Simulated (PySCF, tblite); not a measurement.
# C₅H₁₀OS: changes of charge

Wanted: changes of charge for C₅H₁₀OS (`CCSCC(C)=O`).

Computed with tblite 0.8.0 and PySCF 2.14.0 and routines of our own; the level stands in each step. Atoms count from 0.

## Step 1: The starting structure

17 atoms, charge 0, multiplicity 1; geometry from: start built from the parent or by distance geometry.

## Step 2: Relaxing the molecule with GFN2-xTB

What the job is given:

```
{"job": {"kind": "relax", "xc": "GFN2-xTB", "basis": "xTB"}, "charge": 0, "multiplicity": 1}
C      2.499800    -0.234000     0.318100
C      1.491600     0.929600     0.154600
S      0.189200     0.873700     1.431700
C     -0.713900    -0.616100     0.921000
C     -1.291200    -0.518100    -0.440300
C     -2.575000     0.270400    -0.618900
O     -0.727800    -1.018100    -1.435500
H      2.032100    -1.184400     0.105600
H      3.321000    -0.104000    -0.382200
H      2.900600    -0.270200     1.336500
H      1.066400     0.941800    -0.835000
H      2.030700     1.858700     0.315200
H     -0.065600    -1.500500     1.016000
H     -1.523200    -0.810000     1.636800
H     -2.391600     1.343400    -0.388500
H     -3.335300    -0.127400     0.080300
H     -2.921700     0.189100    -1.636400
```

On the command line:

```sh
OMP_NUM_THREADS=1 python redox_run.py task.json out
```

One launch serves the whole session: the jobs run in the order shown.

Standard output:

```text
step      E/eV     max force
  0    -628.42430    3.218
  1    -628.49299    3.487
  2    -628.56627    0.442
  3    -628.57847    0.356
  4    -628.59543    0.210
  5    -628.59937    0.187
  6    -628.60441    0.099
  7    -628.60597    0.099
  8    -628.60781    0.105
  9    -628.60905    0.102
 10    -628.61008    0.084
 11    -628.61078    0.063
 12    -628.61142    0.057
 13    -628.61200    0.075
 14    -628.61259    0.085
 15    -628.61321    0.067
 16    -628.61385    0.072
 17    -628.61442    0.054
 18    -628.61492    0.066
 19    -628.61538    0.068
 20    -628.61580    0.061
 21    -628.61618    0.059
 22    -628.61650    0.046
 23    -628.61684    0.063
 24    -628.61722    0.058
 25    -628.61759    0.048
 26    -628.61793    0.042
 27    -628.61828    0.062
 28    -628.61872    0.072
 29    -628.61923    0.061
 30    -628.61965    0.053
 31    -628.61996    0.037
 32    -628.62024    0.062
 33    -628.62055    0.063
 34    -628.62086    0.045
 35    -628.62116    0.042
 36    -628.62145    0.049
 37    -628.62178    0.062
 38    -628.62210    0.050
 39    -628.62235    0.045
 40    -628.62254    0.038
 41    -628.62274    0.042
 42    -628.62300    0.050
 43    -628.62328    0.047
 44    -628.62353    0.039
 45    -628.62374    0.050
 46    -628.62393    0.050
 47    -628.62412    0.035
 48    -628.62431    0.034
 49    -628.62451    0.040
 50    -628.62476    0.054
 51    -628.62504    0.056
 52    -628.62528    0.045
 53    -628.62553    0.039
 54    -628.62583    0.045
 55    -628.62616    0.067
 56    -628.62657    0.069
 57    -628.62692    0.042
 58    -628.62711    0.031
 59    -628.62723    0.026
 60    -628.62736    0.039
 61    -628.62748    0.042
 62    -628.62759    0.028
 63    -628.62766    0.015
 64    -628.62770    0.019
 65    -628.62774    0.017
 66    -628.62779    0.016
 67    -628.62782    0.015
 68    -628.62786    0.016
 69    -628.62790    0.017
 70    -628.62796    0.020
 71    -628.62805    0.025
 72    -628.62820    0.035
 73    -628.62841    0.042
 74    -628.62867    0.039
 75    -628.62893    0.034
 76    -628.62913    0.030
 77    -628.62928    0.030
 78    -628.62940    0.025
 79    -628.62946    0.021
 80    -628.62949    0.027
 81    -628.62954    0.016
 82    -628.62958    0.012
 83    -628.62961    0.012
 84    -628.62963    0.015
 85    -628.62965    0.015
 86    -628.62967    0.016
 87    -628.62971    0.017
 88    -628.62977    0.022
 89    -628.62983    0.020
 90    -628.62990    0.021
 91    -628.62995    0.020
 92    -628.63000    0.016
 93    -628.63005    0.018
 94    -628.63013    0.019
 95    -628.63023    0.022
 96    -628.63032    0.019
 97    -628.63038    0.017
 98    -628.63043    0.017
 99    -628.63049    0.019
100    -628.63056    0.020
101    -628.63065    0.029
102    -628.63074    0.024
103    -628.63085    0.021
104    -628.63095    0.023
105    -628.63106    0.021
106    -628.63113    0.038
107    -628.63120    0.018
108    -628.63126    0.019
109    -628.63134    0.016
110    -628.63139    0.018
111    -628.63146    0.020
112    -628.63158    0.033
113    -628.63175    0.034
114    -628.63196    0.038
115    -628.63217    0.043
116    -628.63235    0.029
117    -628.63253    0.036
118    -628.63282    0.042
119    -628.63329    0.051
120    -628.63380    0.147
121    -628.63403    0.066
122    -628.63474    0.054
123    -628.63532    0.049
124    -628.63586    0.047
125    -628.63622    0.040
126    -628.63657    0.057
127    -628.63680    0.055
128    -628.63703    0.036
129    -628.63726    0.029
130    -628.63747    0.045
131    -628.63770    0.056
132    -628.63790    0.054
133    -628.63804    0.024
134    -628.63813    0.028
135    -628.63817    0.012
136    -628.63821    0.010
137    -628.63823    0.009
```

Relaxation path: (not every step is listed)

| step | energy from step 0 (eV) | largest force (eV/Å) |
| --- | --- | --- |
| 0 | 0.0000 | 3.2175 |
| 1 | -0.0687 | 3.4866 |
| 2 | -0.1420 | 0.4423 |
| 3 | -0.1542 | 0.3563 |
| 4 | -0.1711 | 0.2096 |
| 5 | -0.1751 | 0.1873 |
| 6 | -0.1801 | 0.0986 |
| 7 | -0.1817 | 0.0990 |
| 8 | -0.1835 | 0.1046 |
| 20 | -0.1915 | 0.0608 |
| 32 | -0.1959 | 0.0616 |
| 44 | -0.1992 | 0.0391 |
| 56 | -0.2023 | 0.0685 |
| 68 | -0.2036 | 0.0159 |
| 80 | -0.2052 | 0.0266 |
| 92 | -0.2057 | 0.0160 |
| 104 | -0.2066 | 0.0228 |
| 116 | -0.2080 | 0.0293 |
| 128 | -0.2127 | 0.0365 |
| 132 | -0.2136 | 0.0540 |
| 133 | -0.2137 | 0.0240 |
| 134 | -0.2138 | 0.0279 |
| 135 | -0.2139 | 0.0124 |
| 136 | -0.2139 | 0.0105 |
| 137 | -0.2139 | 0.0090 |

Distances of close pairs at the start and the end, largest changes first:

| bond | before (Å) | after (Å) | change (Å) |
| --- | --- | --- | --- |
| C4–O6 | 1.248 | 1.207 | -0.041 |
| C0–C1 | 1.548 | 1.516 | -0.032 |
| C5–H14 | 1.113 | 1.087 | -0.025 |
| C3–C4 | 1.482 | 1.506 | +0.024 |
| S2–C3 | 1.815 | 1.834 | +0.019 |
| C5–H15 | 1.107 | 1.089 | -0.018 |
| C4–C5 | 1.517 | 1.503 | -0.014 |
| C1–H10 | 1.077 | 1.090 | +0.013 |

The next job starts from the end point, and lists it.

## Step 3: Vibrational analysis with GFN2-xTB

What the job is given:

```
{"job": {"kind": "ir", "xc": "GFN2-xTB", "basis": "xTB"}, "charge": 0, "multiplicity": 1}
C      2.636328    -0.204373     0.492030
C      1.563511     0.756255     0.017217
S      0.172760     0.882177     1.190679
C     -0.746695    -0.654838     0.794300
C     -1.371645    -0.404275    -0.552909
C     -2.695341     0.306223    -0.506470
O     -0.806893    -0.703509    -1.577298
H      2.252197    -1.220777     0.549477
H      3.469657    -0.197314    -0.207299
H      3.002062     0.086232     1.474685
H      1.150335     0.457644    -0.946609
H      1.952626     1.771115    -0.056920
H     -0.042070    -1.484117     0.779623
H     -1.479919    -0.776568     1.587055
H     -2.642417     1.150279     0.177137
H     -3.451377    -0.384826    -0.136092
H     -2.977115     0.644731    -1.499635
```

Standard output:

```text
mode    cm-1     km/mol
  1      51.2      3.68
  2      64.1      3.78
  3     106.9      5.21
  4     122.5      1.67
  5     149.4      5.47
  6     188.5      0.12
  7     264.8      2.51
  8     327.0      1.98
  9     382.3      1.79
 10     502.5     16.81
 11     548.2      4.63
 12     676.3      1.64
 13     711.6     14.48
 14     782.7      7.27
 15     838.9      0.22
 16     892.9      8.52
 17     976.0     17.14
 18     992.2      7.55
 19    1015.7     11.04
 20    1043.8      2.51
 21    1079.2      1.86
 22    1091.0      3.76
 23    1162.6      4.73
 24    1195.0    181.44
 25    1230.4      0.96
 26    1262.3     13.76
 27    1366.7     47.81
 28    1404.6      2.11
 29    1413.2      9.13
 30    1440.3      1.49
 31    1448.8      8.92
 32    1454.7      9.74
 33    1490.0      4.44
 34    1493.3      3.22
 35    1753.3    303.50
 36    2985.3      1.88
 37    3003.1      0.83
 38    3004.2      9.30
 39    3015.5      5.49
 40    3029.5     31.38
 41    3030.2      6.16
 42    3035.1     23.98
 43    3038.1      8.11
 44    3039.2     13.71
 45    3060.2     10.92
ZPE 365.837  H(298)-E 393.136  G(298)-E 276.282 kJ/mol  S 391.93 J/(mol K)
```

The strongest bands and the atoms that carry them (share of the mass-weighted mode):

| cm⁻¹ | km/mol | atoms |
| --- | --- | --- |
| 502 | 16.8 | O6 38 %, C4 16 %, C3 11 % |
| 712 | 14.5 | C3 53 %, S2 25 % |
| 976 | 17.1 | H15 27 %, H13 17 %, C5 14 %, C4 12 % |
| 1195 | 181.4 | C4 57 %, H16 11 % |
| 1367 | 47.8 | H14 30 %, H15 30 %, C5 20 %, H16 20 % |
| 1753 | 303.5 | C4 62 %, O6 36 % |
| 3030 | 31.4 | H8 57 %, H7 30 % |
| 3035 | 24.0 | H7 40 %, H9 26 %, H8 22 % |

## Step 4: Relaxing the molecule at PBE0-D3(BJ)/ma-def2-SVP

Settings changed since step 3:

```diff
@@ -1,2 +1,2 @@
-{"job": {"kind": "ir", "xc": "GFN2-xTB", "basis": "xTB"}, "charge": 0, "multiplicity": 1}
+{"job": {"xc": "PBE0", "basis": "ma-def2-SVP", "d3": "d3bj", "grid": 1, "kind": "geom"}, "charge": 0, "multiplicity": 1}
 C      2.636328    -0.204373     0.492030
```

Standard output:

```text
step   0  E = -669.21064004  max force = 0.012075
step   1  E = -669.21271983  max force = 0.002396
step   2  E = -669.21287930  max force = 0.000927
step   3  E = -669.21293840  max force = 0.002012
step   4  E = -669.21296457  max force = 0.001327
step   5  E = -669.21299440  max force = 0.000371
step   6  E = -669.21300489  max force = 0.000327
optimisation converged
```

Wall time 74 s (1 thread of Arm Neoverse V2, shared host); peak memory 0.83 GiB.

The steps of the relaxation:

| step | energy from step 0 (eV) | largest force component (eV/Å) |
| --- | --- | --- |
| 0 | 0.0000 | 0.6209 |
| 1 | -0.0566 | 0.1232 |
| 2 | -0.0609 | 0.0477 |
| 3 | -0.0625 | 0.1035 |
| 4 | -0.0633 | 0.0682 |
| 5 | -0.0641 | 0.0191 |
| 6 | -0.0644 | 0.0168 |

Close pairs (by a distance rule), those that changed most:

| bond | before (Å) | after (Å) | change (Å) |
| --- | --- | --- | --- |
| S2–C3 | 1.834 | 1.820 | -0.015 |
| C5–H15 | 1.089 | 1.103 | +0.014 |
| C3–H13 | 1.087 | 1.101 | +0.014 |
| C0–H8 | 1.088 | 1.102 | +0.014 |
| C1–H11 | 1.089 | 1.102 | +0.012 |
| C0–H9 | 1.088 | 1.100 | +0.012 |
| C5–H14 | 1.087 | 1.100 | +0.012 |
| C0–H7 | 1.088 | 1.100 | +0.012 |

The end geometry stands in the next job.

| at the end point | value |
| --- | --- |
| point group (found at 0.08 Å tolerance) | C1 |
| rotational constants (GHz, main isotopes) | 3.301, 1.475, 1.198 |
| dipole moment (D) | 1.29 |

## Step 5: Single point (C5H10OS): wB97X-D3(BJ)/ma-def2-TZVP

Geometry: PBE0-D3(BJ)/ma-def2-SVP.

What the job is given:

```
{"job": {"kind": "sp", "xc": "wB97X", "basis": "ma-def2-TZVP", "d3": "d3bj", "grid": 2}, "charge": 0, "multiplicity": 1}
C      2.534759    -0.202401     0.174906
C      1.515047     0.896990    -0.041314
S      0.245635     1.032568     1.253269
C     -0.661578    -0.530289     1.040262
C     -1.320542    -0.540554    -0.320589
C     -2.638273     0.172049    -0.450808
O     -0.777905    -1.082643    -1.258214
H      2.071647    -1.198270     0.118058
H      3.305731    -0.160430    -0.610931
H      3.031364    -0.102608     1.151591
H      1.017920     0.790846    -1.018367
H      1.991261     1.890305    -0.028326
H      0.009951    -1.394160     1.146914
H     -1.401333    -0.540497     1.855045
H     -2.644957     1.106926     0.127874
H     -3.430866    -0.479393    -0.044985
H     -2.857324     0.374026    -1.506538
```

Standard output:

```text
coarse grid: 14344 points
cycle   1  E = -670.0827246496  dE =  9.560e-01  |g| = 8.451e-01  |ddm| = 2.922e+00
cycle   2  E = -669.9621056274  dE =  1.206e-01  |g| = 1.252e+00  |ddm| = 1.522e+00
cycle   3  E = -670.2354052777  dE = -2.733e-01  |g| = 6.023e-02  |ddm| = 8.547e-01
cycle   4  E = -670.2363970384  dE = -9.918e-04  |g| = 3.546e-02  |ddm| = 1.358e-01
cycle   5  E = -670.2367173042  dE = -3.203e-04  |g| = 9.282e-03  |ddm| = 5.271e-02
cycle   6  E = -670.2367501535  dE = -3.285e-05  |g| = 2.638e-03  |ddm| = 2.336e-02
cycle   7  E = -670.2367538394  dE = -3.686e-06  |g| = 1.153e-03  |ddm| = 9.673e-03
final grid: 132720 points
cycle   8  E = -670.2270580803  dE = -5.536e-05  |g| = 5.872e-03  |ddm| = 6.593e-02
cycle   9  E = -670.2270564916  dE =  1.589e-06  |g| = 6.912e-03  |ddm| = 9.724e-03
cycle  10  E = -670.2270647080  dE = -8.216e-06  |g| = 7.938e-04  |ddm| = 4.297e-03
cycle  11  E = -670.2270648191  dE = -1.110e-07  |g| = 2.908e-04  |ddm| = 1.008e-03
cycle  12  E = -670.2270648411  dE = -2.206e-08  |g| = 4.479e-05  |ddm| = 5.286e-04
cycle  13  E = -670.2270648420  dE = -8.383e-10  |g| = 1.959e-05  |ddm| = 1.500e-04
converged SCF energy = -670.2270648420
```

Wall time 23 s (1 thread of Arm Neoverse V2, shared host); peak memory 1.4 GiB.

## Step 6: Single point (C₅H₁₀OS+ (doublet)): wB97X-D3(BJ)/ma-def2-TZVP

Geometry: PBE0-D3(BJ)/ma-def2-SVP, that of another charge or spin state.

Settings changed since step 5:

```diff
@@ -1,2 +1,2 @@
-{"job": {"kind": "sp", "xc": "wB97X", "basis": "ma-def2-TZVP", "d3": "d3bj", "grid": 2}, "charge": 0, "multiplicity": 1}
+{"job": {"kind": "sp", "xc": "wB97X", "basis": "ma-def2-TZVP", "d3": "d3bj", "grid": 2}, "charge": 1, "multiplicity": 2}
 C      2.534759    -0.202401     0.174906
```

Standard output:

```text
final grid: 132720 points
cycle   1  E = -669.8865793213  dE = -2.735e-02  |g| = 1.804e-01  |ddm| = 7.121e-01
cycle   2  E = -669.8922511727  dE = -5.672e-03  |g| = 1.568e-01  |ddm| = 3.682e-01
cycle   3  E = -669.9022173064  dE = -9.966e-03  |g| = 3.939e-02  |ddm| = 1.729e-01
cycle   4  E = -669.9028443115  dE = -6.270e-04  |g| = 1.278e-02  |ddm| = 3.259e-02
cycle   5  E = -669.9030533816  dE = -2.091e-04  |g| = 7.015e-03  |ddm| = 2.529e-02
cycle   6  E = -669.9031930847  dE = -1.397e-04  |g| = 4.400e-03  |ddm| = 2.208e-02
cycle   7  E = -669.9033262665  dE = -1.332e-04  |g| = 3.372e-03  |ddm| = 2.787e-02
cycle   8  E = -669.9034033426  dE = -7.708e-05  |g| = 1.762e-03  |ddm| = 2.625e-02
cycle   9  E = -669.9034283293  dE = -2.499e-05  |g| = 9.345e-04  |ddm| = 1.615e-02
cycle  10  E = -669.9034347691  dE = -6.440e-06  |g| = 7.287e-04  |ddm| = 5.892e-03
cycle  11  E = -669.9034389709  dE = -4.202e-06  |g| = 2.825e-04  |ddm| = 7.639e-03
cycle  12  E = -669.9034395163  dE = -5.455e-07  |g| = 1.569e-04  |ddm| = 2.281e-03
cycle  13  E = -669.9034396074  dE = -9.108e-08  |g| = 1.044e-04  |ddm| = 6.692e-04
cycle  14  E = -669.9034396522  dE = -4.484e-08  |g| = 6.067e-05  |ddm| = 9.042e-04
cycle  15  E = -669.9034396582  dE = -5.930e-09  |g| = 2.158e-05  |ddm| = 1.743e-04
converged SCF energy = -669.9034396582
```

Run time: 54 s. Hardware: 1 thread of Arm Neoverse V2, shared host; peak memory 1.6 GiB.

## Step 7: Optimising the geometry with GFN2-xTB

This step treats C₅H₁₀OS+ (doublet), labelled `CC[S+]CC(C)=O` (the label fixes atoms and charge, not where charge and spin sit).

What the job is given:

```
{"job": {"kind": "relax", "xc": "GFN2-xTB", "basis": "xTB"}, "charge": 1, "multiplicity": 2}
C      2.551000    -0.208500     0.169600
C      1.504300     0.905600    -0.064300
S      0.263100     1.025000     1.256500
C     -0.664100    -0.515700     1.019700
C     -1.323800    -0.544400    -0.309300
C     -2.649300     0.170300    -0.459600
O     -0.777500    -1.076800    -1.269200
H      2.083100    -1.189300     0.123100
H      3.314700    -0.167300    -0.612200
H      3.022000    -0.105300     1.156900
H      1.011000     0.786900    -1.025200
H      1.982800     1.883600    -0.028500
H     -0.001200    -1.391800     1.163500
H     -1.393900    -0.542400     1.846200
H     -2.652400     1.123900     0.128400
H     -3.437200    -0.477500    -0.024000
H     -2.856100     0.380200    -1.503500
```

Standard output:

```text
step      E/eV     max force
  0    -615.50060    3.274
  1    -615.59554    3.173
  2    -615.66409    0.454
  3    -615.67499    0.222
  4    -615.68291    0.181
  5    -615.68633    0.163
  6    -615.69040    0.153
  7    -615.69228    0.121
  8    -615.69420    0.138
  9    -615.69584    0.126
 10    -615.69733    0.100
 11    -615.69847    0.086
 12    -615.69951    0.098
 13    -615.70055    0.113
 14    -615.70170    0.099
 15    -615.70302    0.087
 16    -615.70454    0.110
 17    -615.70610    0.126
 18    -615.70756    0.117
 19    -615.70904    0.111
 20    -615.71094    0.187
 21    -615.71374    0.231
 22    -615.71761    0.195
 23    -615.72244    0.230
 24    -615.72870    0.234
 25    -615.73767    0.347
 26    -615.74912    0.476
 27    -615.75992    0.447
 28    -615.76651    0.200
 29    -615.75716    1.317
 30    -615.77617    0.182
 31    -615.78007    0.165
 32    -615.79219    0.305
 33    -615.79531    0.176
 34    -615.79922    0.136
 35    -615.80202    0.112
 36    -615.80427    0.113
 37    -615.80623    0.141
 38    -615.80851    0.153
 39    -615.81066    0.102
 40    -615.81247    0.106
 41    -615.81377    0.150
 42    -615.81480    0.102
 43    -615.81568    0.075
 44    -615.81649    0.067
 45    -615.81698    0.057
 46    -615.81752    0.065
 47    -615.81793    0.057
 48    -615.81828    0.054
 49    -615.81856    0.051
 50    -615.81885    0.052
 51    -615.81920    0.063
 52    -615.81963    0.054
 53    -615.82014    0.062
 54    -615.82070    0.058
 55    -615.82131    0.067
 56    -615.82195    0.079
 57    -615.82261    0.074
 58    -615.82326    0.074
 59    -615.82386    0.066
 60    -615.82434    0.056
 61    -615.82477    0.060
 62    -615.82518    0.061
 63    -615.82554    0.052
 64    -615.82581    0.048
 65    -615.82603    0.032
 66    -615.82625    0.044
 67    -615.82648    0.042
 68    -615.82667    0.034
 69    -615.82681    0.033
 70    -615.82694    0.035
 71    -615.82713    0.048
 72    -615.82747    0.056
 73    -615.82793    0.064
 74    -615.82834    0.046
 75    -615.82863    0.034
 76    -615.82886    0.049
 77    -615.82904    0.041
 78    -615.82917    0.025
 79    -615.82927    0.028
 80    -615.82936    0.028
 81    -615.82950    0.035
 82    -615.82969    0.031
 83    -615.82991    0.036
 84    -615.83011    0.027
 85    -615.83028    0.028
 86    -615.83039    0.024
 87    -615.83047    0.021
 88    -615.83055    0.023
 89    -615.83062    0.024
 90    -615.83069    0.024
 91    -615.83076    0.019
 92    -615.83082    0.021
 93    -615.83088    0.019
 94    -615.83095    0.024
 95    -615.83101    0.018
 96    -615.83105    0.019
 97    -615.83110    0.021
 98    -615.83118    0.024
 99    -615.83128    0.029
100    -615.83137    0.021
101    -615.83143    0.017
102    -615.83147    0.017
103    -615.83152    0.018
104    -615.83158    0.020
105    -615.83165    0.015
106    -615.83169    0.013
107    -615.83171    0.014
108    -615.83174    0.014
109    -615.83178    0.018
110    -615.83183    0.015
111    -615.83187    0.020
112    -615.83191    0.017
113    -615.83197    0.020
114    -615.83208    0.031
115    -615.83228    0.051
116    -615.83262    0.055
117    -615.83299    0.060
118    -615.83327    0.037
119    -615.83347    0.030
120    -615.83360    0.033
121    -615.83376    0.040
122    -615.83397    0.039
123    -615.83418    0.047
124    -615.83438    0.039
125    -615.83460    0.032
126    -615.83494    0.054
127    -615.83518    0.045
128    -615.83533    0.026
129    -615.83537    0.041
130    -615.83544    0.014
131    -615.83545    0.016
132    -615.83547    0.008
```

Relaxation path: (not every step is listed)

| step | energy from step 0 (eV) | largest force (eV/Å) |
| --- | --- | --- |
| 0 | 0.0000 | 3.2743 |
| 1 | -0.0949 | 3.1731 |
| 2 | -0.1635 | 0.4539 |
| 3 | -0.1744 | 0.2219 |
| 4 | -0.1823 | 0.1811 |
| 5 | -0.1857 | 0.1632 |
| 6 | -0.1898 | 0.1534 |
| 7 | -0.1917 | 0.1212 |
| 8 | -0.1936 | 0.1377 |
| 19 | -0.2084 | 0.1113 |
| 30 | -0.2756 | 0.1825 |
| 41 | -0.3132 | 0.1503 |
| 52 | -0.3190 | 0.0538 |
| 63 | -0.3249 | 0.0517 |
| 74 | -0.3277 | 0.0465 |
| 85 | -0.3297 | 0.0279 |
| 96 | -0.3305 | 0.0193 |
| 107 | -0.3311 | 0.0142 |
| 118 | -0.3327 | 0.0368 |
| 127 | -0.3346 | 0.0455 |
| 128 | -0.3347 | 0.0265 |
| 129 | -0.3348 | 0.0412 |
| 130 | -0.3348 | 0.0144 |
| 131 | -0.3349 | 0.0157 |
| 132 | -0.3349 | 0.0083 |

Close pairs (by a distance rule), those that changed most:

| bond | before (Å) | after (Å) | change (Å) |
| --- | --- | --- | --- |
| C3–C4 | 1.484 | 1.555 | +0.071 |
| C4–O6 | 1.226 | 1.193 | -0.034 |
| C5–H14 | 1.120 | 1.091 | -0.030 |
| C0–C1 | 1.546 | 1.518 | -0.029 |
| C4–C5 | 1.513 | 1.486 | -0.028 |
| S2–C3 | 1.814 | 1.791 | -0.023 |
| C5–H15 | 1.109 | 1.089 | -0.020 |
| C1–S2 | 1.816 | 1.798 | -0.018 |

The end geometry stands in the next job.

[end of part 1 of 4]
